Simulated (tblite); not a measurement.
# GFN1-xTB run of CHBO2S (SMILES O=C1OB1S)

Aim: the vertical singlet–triplet gap of CHBO2S at GFN1-xTB, from 2 runs. Input form: a Python script.

The results are computed with tblite 0.8.0.

28 further runs of the same task are left out: 28 set aside as unsound or not needed.

### Step 1. Starting point

The species is CHBO2S (6 atoms), meant as a singlet with charge 0. SMILES: `O=C1OB1S`. Geometry: relaxed at GFN2-xTB. This is one conformer, not always the lowest.

Bond lengths: O1–C2 1.183 Å, C2–O3 1.376 Å, C2–B4 1.481 Å, O3–B4 1.400 Å, B4–S5 1.752 Å, S5–H6 1.333 Å. Angles: O1–C2–O3 134.6°, O1–C2–B4 166.8°, O3–C2–B4 58.6°, C2–O3–B4 64.5°, C2–B4–O3 57.0°, C2–B4–S5 167.9°, O3–B4–S5 135.1°, B4–S5–H6 97.5°.

### Step 2. Energy and gradient at GFN1-xTB

Input file input.xyz:

```xyz
6

O      0.962930    -1.451620     1.612750
C      0.520480    -0.905420     0.661670
O      0.350680    -1.251080    -0.659210
B     -0.085390     0.032780    -0.310240
S     -0.826000     1.368870    -1.168570
H     -0.922700     2.206470    -0.136420
```

Input file calc.py:

```python
"""GFN1-xTB energy and gradient"""
import json
import numpy as np
from tblite.interface import Calculator
from tblite.interface import symbols_to_numbers

symbols = list(map(str, np.loadtxt("input.xyz", skiprows=2, usecols=0, dtype=str, ndmin=1)))
numbers = np.array(symbols_to_numbers(symbols))
positions = np.loadtxt("input.xyz", skiprows=2, usecols=(1, 2, 3), ndmin=2) / 0.5291772

calculator = Calculator("GFN1-xTB", numbers, positions, charge=0, uhf=0)
calculator.set("accuracy", 0.1)
calculator.add("spin-polarization", 1.0)
res = calculator.singlepoint()

print(f"E(total): {res.get('energy') * 2625.4996:.8f} kJ/mol")
eps = np.atleast_2d(res.get("orbital-energies")) * 27.211386
occ = np.atleast_2d(res.get("orbital-occupations"))
filled = occ.sum(axis=0) if eps.shape[0] == 1 else occ[0]
homo = np.nonzero(filled > 0.5)[0].max()
print(f"HOMO {eps[0, homo]:.4f} eV")
if homo + 1 < eps.shape[1]:
    print(f"LUMO {eps[0, homo + 1]:.4f} eV, gap {eps[0, homo + 1] - eps[0, homo]:.4f} eV")
mu = res.get("dipole") * 2.541746
print(f"Dipole moment: {np.linalg.norm(mu):.4f} D, components " + " ".join(f"{c:.4f}" for c in mu))
q = res.get("charges")
g = res.get("gradient")
print("atom     charge      dE/dx        dE/dy        dE/dz   (Eh/bohr)")
for i, s in enumerate(symbols):
    print(f"{s:<2}{i + 1:<3} {q[i]:9.4f} {g[i, 0]:12.7f} {g[i, 1]:12.7f} {g[i, 2]:12.7f}")
print(f"gradient norm {np.linalg.norm(g):.6f} Eh/bohr")
out = {k: np.asarray(res.get(k)).tolist() for k in ("energy", "gradient", "charges", "dipole", "orbital-energies", "orbital-occupations")}
out.update(symbols=symbols, positions=(positions * 0.529177210903).tolist())
json.dump(out, open("results.json", "w"))
```

Started as:

```console
$ python calc.py
```

What it wrote:

```text
------------------------------------------------------------
  cycle        total energy    energy error   density error
------------------------------------------------------------
      1     -16.77561857755  -1.6905867E+01   5.1105389E-01
      2     -17.15378314139  -3.7816456E-01   2.4958536E-01
      3     -17.16095592474  -7.1727833E-03   1.3680216E-01
      4     -17.16074735657   2.0856817E-04   2.6823518E-02
      5     -17.16230254442  -1.5551878E-03   3.6994191E-03
      6     -17.16233736221  -3.4817792E-05   1.0685274E-03
      7     -17.16233873288  -1.3706685E-06   2.3311938E-04
      8     -17.16233888428  -1.5140105E-07   5.2113037E-05
      9     -17.16233889082  -6.5391283E-09   5.9474695E-06
     10     -17.16233889090  -8.0568441E-11   4.8668298E-07
------------------------------------------------------------

 total:                                   0.007 sec
E(total): -45059.71389312 kJ/mol
HOMO -11.8423 eV
LUMO -8.1749 eV, gap 3.6674 eV
Dipole moment: 4.6726 D, components -1.9025 4.1553 -0.9732
atom     charge      dE/dx        dE/dy        dE/dz   (Eh/bohr)
O 1     -0.4643   -0.0016508    0.0034389   -0.0010545
C 2      0.5168    0.0021532   -0.0077826   -0.0043276
O 3     -0.4330   -0.0041129    0.0164602    0.0108390
B 4      0.3739    0.0051394   -0.0156465   -0.0050537
S 5     -0.1446   -0.0008425   -0.0001958   -0.0039249
H 6      0.1512   -0.0006865    0.0037259    0.0035217
gradient norm 0.029062 Eh/bohr
```

Wall time 0.24 s (1 thread of Intel Xeon at 2.70GHz, shared host).

### Step 3. The triplet, same level

Input file run.py:

```python
import json
import numpy as np
from tblite.interface import Calculator

symbols = ["O", "C", "O", "B", "S", "H"]
numbers = np.array([8, 6, 8, 5, 16, 1])
positions = np.array([
    [0.962930, -1.451620, 1.612750],
    [0.520480, -0.905420, 0.661670],
    [0.350680, -1.251080, -0.659210],
    [-0.085390, 0.032780, -0.310240],
    [-0.826000, 1.368870, -1.168570],
    [-0.922700, 2.206470, -0.136420],
]) / 0.529177210903  # angstrom to bohr

calc = Calculator("GFN1-xTB", numbers, positions, charge=0, uhf=2)
calc.set("verbosity", 0)
calc.set("accuracy", 0.1)
calc.add("spin-polarization", 1.0)
sp = calc.singlepoint()

print(f"total energy: {sp.get('energy'):.8f} Eh")
eps = np.atleast_2d(sp.get("orbital-energies")) * 27.211386
occ = np.atleast_2d(sp.get("orbital-occupations"))
filled = occ.sum(axis=0) if eps.shape[0] == 1 else occ[0]
homo = np.nonzero(filled > 0.5)[0].max()
print("  MO   occupation   energy/eV")
for i in range(max(0, homo - 4), min(eps.shape[1], homo + 5)):
    print(f"{i + 1:4d} {filled[i]:10.4f} {eps[0, i]:12.4f}")
mu = sp.get("dipole") * 2.541746
print(f"dipole: {np.linalg.norm(mu):.4f} D, components " + " ".join(f"{c:.4f}" for c in mu))
q = sp.get("charges")
g = sp.get("gradient")
print("atom     charge      dE/dx        dE/dy        dE/dz   (Eh/bohr)")
for i, s in enumerate(symbols):
    print(f"{s:<2}{i + 1:<3} {q[i]:9.4f} {g[i, 0]:12.7f} {g[i, 1]:12.7f} {g[i, 2]:12.7f}")
print(f"gradient norm {np.linalg.norm(g):.6f} Eh/bohr")
out = {k: np.asarray(sp.get(k)).tolist() for k in ("energy", "gradient", "charges", "dipole", "orbital-energies", "orbital-occupations")}
out.update(symbols=symbols, positions=(positions * 0.529177210903).tolist())
json.dump(out, open("results.json", "w"))
```

Started as:

```console
$ python run.py
```

What it wrote:

```text
total energy: -17.03688367 Eh
  MO   occupation   energy/eV
  10     1.0000     -15.2141
  11     1.0000     -14.8202
  12     1.0000     -12.9195
  13     1.0000     -12.1230
  14     1.0000      -8.3852
  15     0.0000      -6.0405
  16     0.0000      -5.5279
  17     0.0000      -4.7040
  18     0.0000      -3.3566
dipole: 4.7546 D, components -1.8421 4.3698 -0.3437
atom     charge      dE/dx        dE/dy        dE/dz   (Eh/bohr)
O 1     -0.4230   -0.0168609    0.0125201   -0.0505103
C 2      0.4780    0.0095668   -0.0169657    0.0116690
O 3     -0.4371   -0.0031632    0.0353507    0.0474420
B 4      0.3732    0.0087017   -0.0245787   -0.0052185
S 5     -0.1486    0.0014505   -0.0087212   -0.0088152
H 6      0.1575    0.0003051    0.0023949    0.0054330
gradient norm 0.088975 Eh/bohr
```

Run time: 0.27 s. Hardware: 1 thread of Intel Xeon at 2.70GHz, shared host.

### Step 4. Summary of results

At GFN1-xTB:

| quantity | value |
| --- | --- |
| singlet: total energy | -17.16234 Eh |
| singlet: dipole moment | 4.67 D |
| singlet: HOMO energy | -11.84 eV |
| singlet: LUMO energy | -8.17 eV |
| singlet: HOMO–LUMO gap | 3.67 eV |
| singlet: largest force on an atom | 1.035 eV/Å |
| triplet: total energy | -17.03688 Eh |
| triplet: dipole moment | 4.75 D |
| triplet: HOMO energy (as the program lists it) | -8.39 eV |
| triplet: LUMO energy (as the program lists it) | -6.04 eV |
| triplet: largest force on an atom | 3.047 eV/Å |
| vertical energy of the triplet above the singlet | 3.414 eV |

**Reading.** At this shape the triplet lies 3.41 eV (329 kJ/mol) above the singlet. The largest force (singlet) is 1.04 eV/Å: the shape isn't a stationary point for this species at this level. Mulliken charges (singlet) run from -0.46 on O1 to +0.52 on C2.
